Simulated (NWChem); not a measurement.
```
              SMILES  formula  geometry optimised at
-  -----------------  -------  ---------------------
A          C(Cl)=C=C   C3H3Cl          PBE0/def2-SVP
B            C=C=CBr   C3H3Br          PBE0/def2-SVP
C         [Cl][HfH3]   HfH3Cl          PBE0/def2-SVP
D  [OH][In]([OH])[F]  InH2O2F          PBE0/def2-SVP
```

Problem. Rank by static isotropic polarisability, lowest first, as NWChem gives it at CAM-B3LYP/def2-SVPD; def2 core potentials past Kr. Flexible species stand in one conformer each, which need not be the lowest.

Solution. D (40.5 bohr³), A (54.7 bohr³), C (59.9 bohr³), B (62.8 bohr³)
